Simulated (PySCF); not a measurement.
# C₃H₆O₂Si: core binding energies at several levels of theory, part 3 of 4

PySCF 2.14.0. Atoms count from 0. The steps go on from the part before.

## 6. Core-electron binding energies: HF, X2C

What the job is given:

```
{"job": {"kind": "xps", "xc": "HF"}, "charge": 0, "multiplicity": 1}
O      1.138285     2.554418     0.062813
C      0.591464     1.491590     0.022592
O     -0.713499     1.358938     0.377019
C     -1.308340     0.081556     0.160753
C     -0.286162    -1.054396     0.286805
Si     1.264749    -0.266201    -0.431823
H     -1.769141     0.075632    -0.842810
H     -2.120712    -0.003854     0.896501
H     -0.099312    -1.285954     1.348543
H     -0.644987    -1.971512    -0.200575
H      2.544752    -0.581874     0.256449
H      1.403940    -0.419355    -1.909033
```

Method: delta-SCF UKS HF, pcX-2 on the ionised atom, pcseg-1 elsewhere, spin-free X2C.

The program printed:

```text
ground state, core basis on atom 0 (O), 149 functions
  cycle   1  E = -556.21732300  |g| = 8.57e-01
  cycle   2  E = -556.31848715  |g| = 6.57e-01
  cycle   3  E = -556.39438455  |g| = 8.45e-02
  cycle   4  E = -556.39681672  |g| = 4.07e-02
  cycle   5  E = -556.39726755  |g| = 1.06e-02
  cycle   6  E = -556.39734181  |g| = 5.70e-03
  cycle   7  E = -556.39736471  |g| = 1.95e-03
  cycle   8  E = -556.39736734  |g| = 5.29e-04
  cycle   9  E = -556.39736755  |g| = 1.26e-04
  E(ground) = -556.39736755 Eh
hole in O 1s of atom 0
  cycle   1  E = -535.83827964  |g| = 2.20e+00
  cycle   2  E = -536.35333963  |g| = 1.20e+00
  cycle   3  E = -536.66281493  |g| = 1.29e-01
  cycle   4  E = -536.66836953  |g| = 4.92e-02
  cycle   5  E = -536.66943167  |g| = 1.84e-02
  cycle   6  E = -536.66976250  |g| = 8.30e-03
  cycle   7  E = -536.66983237  |g| = 2.92e-03
  cycle   8  E = -536.66984837  |g| = 1.44e-03
  cycle   9  E = -536.66985395  |g| = 7.35e-04
  cycle  10  E = -536.66985589  |g| = 4.82e-04
  E(ion) = -536.66985589 Eh   <S^2> = 0.7716   hole on atom = 1.000   binding energy = 536.813 eV
ground state, core basis on atom 1 (C), 149 functions
  cycle   1  E = -556.37778229  |g| = 5.08e-02
  cycle   2  E = -556.37803018  |g| = 3.36e-02
  cycle   3  E = -556.37822280  |g| = 5.03e-03
  cycle   4  E = -556.37822840  |g| = 1.06e-03
  cycle   5  E = -556.37822865  |g| = 3.37e-04
  E(ground) = -556.37822865 Eh
hole in C 1s of atom 1
  cycle   1  E = -545.01235459  |g| = 1.49e+00
  cycle   2  E = -545.25418104  |g| = 9.65e-01
  cycle   3  E = -545.53183167  |g| = 2.32e-01
  cycle   4  E = -545.55076579  |g| = 7.06e-02
  cycle   5  E = -545.55341253  |g| = 2.93e-02
  cycle   6  E = -545.55485252  |g| = 2.66e-02
  cycle   7  E = -545.55648227  |g| = 2.56e-02
  cycle   8  E = -545.55612399  |g| = 2.54e-02
  cycle   9  E = -545.55095901  |g| = 1.84e-02
  cycle  10  E = -545.54930537  |g| = 1.12e-02
  cycle  11  E = -545.54900443  |g| = 5.52e-03
  cycle  12  E = -545.54889058  |g| = 4.48e-03
  cycle  13  E = -545.54886316  |g| = 3.15e-03
  cycle  14  E = -545.54884829  |g| = 2.25e-03
  cycle  15  E = -545.54878081  |g| = 3.18e-03
  cycle  16  E = -545.54868044  |g| = 4.40e-03
  cycle  17  E = -545.54883553  |g| = 1.69e-03
  cycle  18  E = -545.54885853  |g| = 9.87e-04
  cycle  19  E = -545.54887875  |g| = 5.54e-04
  cycle  20  E = -545.54888687  |g| = 4.90e-04
  E(ion) = -545.54888687 Eh   <S^2> = 0.9415   hole on atom = 1.000   binding energy = 294.681 eV
ground state, core basis on atom 2 (O), 149 functions
  cycle   1  E = -556.40055887  |g| = 3.97e-02
  cycle   2  E = -556.40070168  |g| = 1.21e-02
  cycle   3  E = -556.40072265  |g| = 6.61e-03
  cycle   4  E = -556.40073011  |g| = 8.45e-04
  cycle   5  E = -556.40073039  |g| = 4.56e-04
  E(ground) = -556.40073039 Eh
hole in O 1s of atom 2
  cycle   1  E = -535.78866918  |g| = 2.21e+00
  cycle   2  E = -536.25641166  |g| = 1.26e+00
  cycle   3  E = -536.60786661  |g| = 1.66e-01
  cycle   4  E = -536.61496542  |g| = 8.27e-02
  cycle   5  E = -536.61749224  |g| = 1.72e-02
  cycle   6  E = -536.61781194  |g| = 7.82e-03
  cycle   7  E = -536.61789449  |g| = 3.36e-03
  cycle   8  E = -536.61791649  |g| = 2.02e-03
  cycle   9  E = -536.61792918  |g| = 1.82e-03
  cycle  10  E = -536.61794129  |g| = 1.74e-03
  cycle  11  E = -536.61796871  |g| = 1.62e-03
  cycle  12  E = -536.61805190  |g| = 1.21e-03
  cycle  13  E = -536.61809765  |g| = 8.06e-04
  cycle  14  E = -536.61810280  |g| = 3.59e-04
  E(ion) = -536.61810280 Eh   <S^2> = 0.7949   hole on atom = 1.000   binding energy = 538.313 eV
ground state, core basis on atom 3 (C), 149 functions
  cycle   1  E = -556.37169264  |g| = 4.94e-02
  cycle   2  E = -556.37194627  |g| = 2.98e-02
  cycle   3  E = -556.37209952  |g| = 4.33e-03
  cycle   4  E = -556.37210362  |g| = 1.33e-03
  cycle   5  E = -556.37210402  |g| = 3.96e-04
  E(ground) = -556.37210402 Eh
hole in C 1s of atom 3
  cycle   1  E = -545.05535978  |g| = 1.49e+00
  cycle   2  E = -545.37843779  |g| = 8.28e-01
  cycle   3  E = -545.60079816  |g| = 1.35e-01
  cycle   4  E = -545.60817001  |g| = 3.92e-02
  cycle   5  E = -545.60906427  |g| = 1.96e-02
  cycle   6  E = -545.60964174  |g| = 1.28e-02
  cycle   7  E = -545.61003185  |g| = 7.52e-03
  cycle   8  E = -545.61016523  |g| = 3.25e-03
  cycle   9  E = -545.61018975  |g| = 1.53e-03
  cycle  10  E = -545.61019450  |g| = 8.16e-04
  cycle  11  E = -545.61019623  |g| = 3.15e-04
  E(ion) = -545.61019623 Eh   <S^2> = 0.8000   hole on atom = 1.000   binding energy = 292.846 eV
ground state, core basis on atom 4 (C), 149 functions
  cycle   1  E = -556.37036107  |g| = 2.75e-02
  cycle   2  E = -556.37044810  |g| = 5.06e-03
  cycle   3  E = -556.37045351  |g| = 2.51e-03
  cycle   4  E = -556.37045490  |g| = 4.70e-04
  E(ground) = -556.37045490 Eh
hole in C 1s of atom 4
  cycle   1  E = -545.12092807  |g| = 1.50e+00
  cycle   2  E = -545.46659262  |g| = 7.99e-01
  cycle   3  E = -545.67879924  |g| = 1.10e-01
  cycle   4  E = -545.68383010  |g| = 2.78e-02
  cycle   5  E = -545.68436072  |g| = 1.63e-02
  cycle   6  E = -545.68476335  |g| = 8.81e-03
  cycle   7  E = -545.68494324  |g| = 3.90e-03
  cycle   8  E = -545.68496393  |g| = 1.44e-03
  cycle   9  E = -545.68496709  |g| = 4.40e-04
  E(ion) = -545.68496709 Eh   <S^2> = 0.7851   hole on atom = 1.000   binding energy = 290.767 eV
ground state, core basis on atom 5 (Si), 160 functions
  cycle   1  E = -556.43563100  |g| = 7.31e-02
  cycle   2  E = -556.43584207  |g| = 8.35e-03
  cycle   3  E = -556.43585626  |g| = 3.33e-03
  cycle   4  E = -556.43585928  |g| = 8.33e-04
  cycle   5  E = -556.43585957  |g| = 3.44e-04
  E(ground) = -556.43585957 Eh
hole in Si 1s of atom 5
  cycle   1  E = -487.46946173  |g| = 4.32e+00
  cycle   2  E = -488.41076540  |g| = 1.02e+00
  cycle   3  E = -488.51711385  |g| = 1.19e-01
  cycle   4  E = -488.52086398  |g| = 5.67e-02
  cycle   5  E = -488.52205447  |g| = 1.01e-02
  cycle   6  E = -488.52212452  |g| = 4.44e-03
  cycle   7  E = -488.52214959  |g| = 2.47e-03
  cycle   8  E = -488.52216137  |g| = 1.50e-03
  cycle   9  E = -488.52216881  |g| = 6.96e-04
  cycle  10  E = -488.52217046  |g| = 3.72e-04
  E(ion) = -488.52217046 Eh   <S^2> = 0.7555   hole on atom = 1.000   binding energy = 1848.026 eV
hole in Si 2p of atom 5
  cycle   1  E = -552.17969487  |g| = 1.21e+00
  cycle   2  E = -552.46369388  |g| = 4.16e-01
  cycle   3  E = -552.49829359  |g| = 6.27e-02
  cycle   4  E = -552.49962525  |g| = 3.36e-02
  cycle   5  E = -552.50015541  |g| = 8.88e-03
  cycle   6  E = -552.50027063  |g| = 5.60e-03
  cycle   7  E = -552.50033429  |g| = 3.26e-03
  cycle   8  E = -552.50036374  |g| = 1.68e-03
  cycle   9  E = -552.50037408  |g| = 9.15e-04
  cycle  10  E = -552.50037679  |g| = 7.60e-04
  cycle  11  E = -552.50037893  |g| = 6.96e-04
  cycle  12  E = -552.50038342  |g| = 5.89e-04
  cycle  13  E = -552.50038987  |g| = 4.11e-04
  E(ion) = -552.50038987 Eh   <S^2> = 0.7665   hole on atom = 1.002   binding energy = 107.090 eV
  2p3/2 = 106.885 eV   2p1/2 = 107.479 eV
```

Run time: 40 s. Hardware: 1 thread of Arm Neoverse V1, shared host; peak memory 0.53 GiB.

The holes in one table. −ε is the ground-state orbital energy:

| hole | stands for | environment | ΔSCF (eV; 2p as the shell's mean) | −ε (eV) | ⟨S²⟩ |
| --- | --- | --- | --- | --- | --- |
| O1s on O0 | O0 | ester carbonyl oxygen | 536.81 | 559.4 | 0.772 |
| C1s on C1 | C1 | carbonyl carbon | 294.68 (doubtful) | 309.3 | 0.941 |
| O1s on O2 | O2 | ester alkoxy oxygen | 538.31 | 560.9 | 0.795 |
| C1s on C3 | C3 | sp3 CH2 bonded to O | 292.85 | 307.9 | 0.800 |
| C1s on C4 | C4 | sp3 CH2 bonded to Si | 290.77 | 306.1 | 0.785 |
| Si1s on Si5 | Si5 | silicon bonded to 2 C, 2 H, in a 5-membered ring | 1848.03 | 1876.7 | 0.756 |
| Si2p on Si5 | Si5 | silicon bonded to 2 C, 2 H, in a 5-membered ring | 107.08 | 115.8 | 0.767 |

Doubtful: the ion did not converge, its hole moved, or its ⟨S²⟩ is well above 0.75.

With the spin-orbit splitting: Si5 2p3/2 106.88, 2p1/2 107.48 eV. The table gives each 2p level as the mean over the whole 2p shell (two parts 2p3/2, one part 2p1/2), which differs a little from the single hole in the log.

## 7. X-ray photoelectron lines: SCAN, X2C

Same as in step 6 but for these lines:

```diff
@@ -1,2 +1,2 @@
-{"job": {"kind": "xps", "xc": "HF"}, "charge": 0, "multiplicity": 1}
+{"job": {"kind": "xps", "basis": "pcX-1"}, "charge": 0, "multiplicity": 1}
 O      1.138285     2.554418     0.062813
```

Level: delta-SCF UKS SCAN, pcX-1 on the ionised atom, pcseg-1 elsewhere, spin-free X2C.

The program printed:

```text
ground state, core basis on atom 0 (O), 128 functions
  cycle   1  E = -558.22323618  |g| = 9.15e-01
  cycle   2  E = -557.35310590  |g| = 2.20e+00
  cycle   3  E = -558.33683413  |g| = 4.53e-01
  cycle   4  E = -558.37501881  |g| = 1.85e-01
  cycle   5  E = -558.38092740  |g| = 6.26e-02
  cycle   6  E = -558.38180048  |g| = 1.60e-02
  cycle   7  E = -558.38186500  |g| = 3.50e-03
  cycle   8  E = -558.38186565  |g| = 1.46e-03
  cycle   9  E = -558.38186807  |g| = 3.23e-04
  E(ground) = -558.42455896 Eh
hole in O 1s of atom 0
  cycle   1  E = -537.80098728  |g| = 2.21e+00
  cycle   2  E = -537.02786769  |g| = 2.31e+00
  cycle   3  E = -538.33655482  |g| = 8.13e-01
  cycle   4  E = -538.41768881  |g| = 7.13e-01
  cycle   5  E = -538.61920916  |g| = 9.92e-02
  cycle   6  E = -538.62179816  |g| = 5.91e-02
  cycle   7  E = -538.62357887  |g| = 9.42e-03
  cycle   8  E = -538.62362078  |g| = 3.47e-03
  cycle   9  E = -538.62362778  |g| = 1.21e-03
  cycle  10  E = -538.62362913  |g| = 5.70e-04
  cycle  11  E = -538.62362930  |g| = 2.48e-04
  E(ion) = -538.66753589 Eh   <S^2> = 0.7651   hole on atom = 1.000   binding energy = 537.616 eV
ground state, core basis on atom 1 (C), 128 functions
  cycle   1  E = -558.37745846  |g| = 3.53e-02
  cycle   2  E = -558.37724695  |g| = 4.31e-02
  cycle   3  E = -558.37768620  |g| = 7.42e-03
  cycle   4  E = -558.37769142  |g| = 5.79e-03
  cycle   5  E = -558.37769653  |g| = 1.66e-03
  cycle   6  E = -558.37769849  |g| = 5.69e-04
  cycle   7  E = -558.37769909  |g| = 9.06e-05
  E(ground) = -558.42314734 Eh
hole in C 1s of atom 1
  cycle   1  E = -547.02117525  |g| = 1.50e+00
  cycle   2  E = -544.55810164  |g| = 2.46e+00
  cycle   3  E = -547.22550838  |g| = 7.92e-01
  cycle   4  E = -547.26437954  |g| = 8.46e-01
  cycle   5  E = -547.49598342  |g| = 4.40e-01
  cycle   6  E = -547.57191632  |g| = 1.04e-01
  cycle   7  E = -547.57580843  |g| = 2.60e-02
  cycle   8  E = -547.57604365  |g| = 1.00e-02
  cycle   9  E = -547.57610356  |g| = 2.32e-03
  cycle  10  E = -547.57611373  |g| = 1.27e-03
  cycle  11  E = -547.57611974  |g| = 8.88e-04
  cycle  12  E = -547.57612107  |g| = 4.57e-04
  E(ion) = -547.61933030 Eh   <S^2> = 0.7830   hole on atom = 1.000   binding energy = 293.987 eV
ground state, core basis on atom 2 (O), 128 functions
  cycle   1  E = -558.38157328  |g| = 4.57e-02
  cycle   2  E = -558.38068227  |g| = 7.65e-02
  cycle   3  E = -558.38185783  |g| = 2.39e-02
  cycle   4  E = -558.38195593  |g| = 8.80e-03
  cycle   5  E = -558.38197164  |g| = 3.19e-03
  cycle   6  E = -558.38197152  |g| = 3.63e-04
  E(ground) = -558.42491943 Eh
hole in O 1s of atom 2
  cycle   1  E = -537.74099463  |g| = 2.23e+00
  cycle   2  E = -536.47571086  |g| = 2.64e+00
  cycle   3  E = -538.13822236  |g| = 1.01e+00
  cycle   4  E = -538.33172865  |g| = 7.74e-01
  cycle   5  E = -538.56178292  |g| = 1.14e-01
  cycle   6  E = -538.56631036  |g| = 5.02e-02
  cycle   7  E = -538.56757582  |g| = 1.08e-02
  cycle   8  E = -538.56762918  |g| = 2.56e-03
  cycle   9  E = -538.56763419  |g| = 1.21e-03
  cycle  10  E = -538.56763544  |g| = 4.52e-04
  E(ion) = -538.61132535 Eh   <S^2> = 0.7636   hole on atom = 1.000   binding energy = 539.155 eV
ground state, core basis on atom 3 (C), 128 functions
  cycle   1  E = -558.37936143  |g| = 3.64e-02
  cycle   2  E = -558.37889695  |g| = 5.72e-02
  cycle   3  E = -558.37954800  |g| = 1.69e-02
  cycle   4  E = -558.37959481  |g| = 7.45e-03
  cycle   5  E = -558.37960376  |g| = 2.45e-03
  cycle   6  E = -558.37960367  |g| = 4.95e-04
  E(ground) = -558.42448524 Eh
hole in C 1s of atom 3
  cycle   1  E = -547.05967523  |g| = 1.50e+00
  cycle   2  E = -544.08723155  |g| = 2.73e+00
  cycle   3  E = -546.80536911  |g| = 1.36e+00
  cycle   4  E = -547.54873918  |g| = 4.31e-01
  cycle   5  E = -547.59559471  |g| = 2.41e-01
  cycle   6  E = -547.61531130  |g| = 8.71e-02
  cycle   7  E = -547.61825067  |g| = 2.55e-02
  cycle   8  E = -547.61851912  |g| = 6.84e-03
  cycle   9  E = -547.61855462  |g| = 2.55e-03
  cycle  10  E = -547.61856074  |g| = 1.62e-03
  cycle  11  E = -547.61856264  |g| = 6.71e-04
  cycle  12  E = -547.61856313  |g| = 1.67e-04
  E(ion) = -547.66282533 Eh   <S^2> = 0.7742   hole on atom = 1.000   binding energy = 292.840 eV
ground state, core basis on atom 4 (C), 128 functions
  cycle   1  E = -558.37924118  |g| = 4.53e-02
  cycle   2  E = -558.37888456  |g| = 5.76e-02
  cycle   3  E = -558.37968143  |g| = 6.71e-03
  cycle   4  E = -558.37967606  |g| = 9.24e-03
  cycle   5  E = -558.37969264  |g| = 1.04e-03
  cycle   6  E = -558.37969289  |g| = 3.51e-04
  E(ground) = -558.42500541 Eh
hole in C 1s of atom 4
  cycle   1  E = -547.11802814  |g| = 1.51e+00
  cycle   2  E = -546.14753048  |g| = 1.98e+00
  cycle   3  E = -547.56892205  |g| = 5.27e-01
  cycle   4  E = -547.55890137  |g| = 5.63e-01
  cycle   5  E = -547.67784203  |g| = 1.66e-01
  cycle   6  E = -547.68712872  |g| = 7.08e-02
  cycle   7  E = -547.68896131  |g| = 1.42e-02
  cycle   8  E = -547.68905218  |g| = 4.66e-03
  cycle   9  E = -547.68906515  |g| = 1.34e-03
  cycle  10  E = -547.68906791  |g| = 7.85e-04
  cycle  11  E = -547.68906755  |g| = 2.78e-04
  E(ion) = -547.73309649 Eh   <S^2> = 0.7677   hole on atom = 1.000   binding energy = 290.942 eV
ground state, core basis on atom 5 (Si), 140 functions
  cycle   1  E = -558.47582875  |g| = 1.81e-01
  cycle   2  E = -558.47555633  |g| = 5.26e-02
  cycle   3  E = -558.47528281  |g| = 5.87e-02
  cycle   4  E = -558.47618425  |g| = 1.44e-02
  cycle   5  E = -558.47621067  |g| = 8.17e-03
  cycle   6  E = -558.47622467  |g| = 9.99e-04
  cycle   7  E = -558.47622390  |g| = 1.55e-04
  E(ground) = -558.47933203 Eh
hole in Si 1s of atom 5
  cycle   1  E = -489.53392891  |g| = 4.35e+00
  cycle   2  E = -489.37448579  |g| = 2.25e+00
  cycle   3  E = -489.82211423  |g| = 1.24e+00
  cycle   4  E = -490.46710877  |g| = 5.77e-01
  cycle   5  E = -490.53696027  |g| = 3.50e-01
  cycle   6  E = -490.58458716  |g| = 1.57e-01
  cycle   7  E = -490.59378272  |g| = 2.93e-02
  cycle   8  E = -490.59417897  |g| = 1.19e-02
  cycle   9  E = -490.59425206  |g| = 2.62e-03
  cycle  10  E = -490.59425689  |g| = 9.95e-04
  cycle  11  E = -490.59425659  |g| = 2.78e-04
  E(ion) = -490.60589874 Eh   <S^2> = 0.7526   hole on atom = 1.000   binding energy = 1846.930 eV
hole in Si 2p of atom 5
  cycle   1  E = -554.18828117  |g| = 1.23e+00
  cycle   2  E = -553.82898045  |g| = 1.29e+00
  cycle   3  E = -554.32885488  |g| = 6.46e-01
  cycle   4  E = -554.49605817  |g| = 1.99e-01
  cycle   5  E = -554.50037663  |g| = 1.64e-01
  cycle   6  E = -554.51145980  |g| = 5.22e-02
  cycle   7  E = -554.51262865  |g| = 9.90e-03
  cycle   8  E = -554.51267500  |g| = 3.53e-03
  cycle   9  E = -554.51268137  |g| = 9.84e-04
  cycle  10  E = -554.51268188  |g| = 5.59e-04
  cycle  11  E = -554.51268235  |g| = 2.55e-04
  E(ion) = -554.52785319 Eh   <S^2> = 0.7537   hole on atom = 1.002   binding energy = 107.525 eV
  2p3/2 = 107.306 eV   2p1/2 = 107.926 eV
```

Wall time 44 s (1 thread of Arm Neoverse V1, shared host); peak memory 0.53 GiB.

The holes in one table. −ε is the ground-state orbital energy:

| hole | stands for | environment | ΔSCF (eV; 2p as the shell's mean) | −ε (eV) | ⟨S²⟩ |
| --- | --- | --- | --- | --- | --- |
| O1s on O0 | O0 | ester carbonyl oxygen | 537.62 | 516.0 | 0.765 |
| C1s on C1 | C1 | carbonyl carbon | 293.99 | 276.6 | 0.783 |
| O1s on O2 | O2 | ester alkoxy oxygen | 539.16 | 517.6 | 0.764 |
| C1s on C3 | C3 | sp3 CH2 bonded to O | 292.84 | 275.7 | 0.774 |
| C1s on C4 | C4 | sp3 CH2 bonded to Si | 290.94 | 274.1 | 0.768 |
| Si1s on Si5 | Si5 | silicon bonded to 2 C, 2 H, in a 5-membered ring | 1846.93 | 1793.8 | 0.753 |
| Si2p on Si5 | Si5 | silicon bonded to 2 C, 2 H, in a 5-membered ring | 107.51 | 96.7 | 0.754 |

With the spin-orbit splitting: Si5 2p3/2 107.31, 2p1/2 107.93 eV. The table gives each 2p level as the mean over the whole 2p shell (two parts 2p3/2, one part 2p1/2), which differs a little from the single hole in the log.

(Part 3 of 4 ends here.)
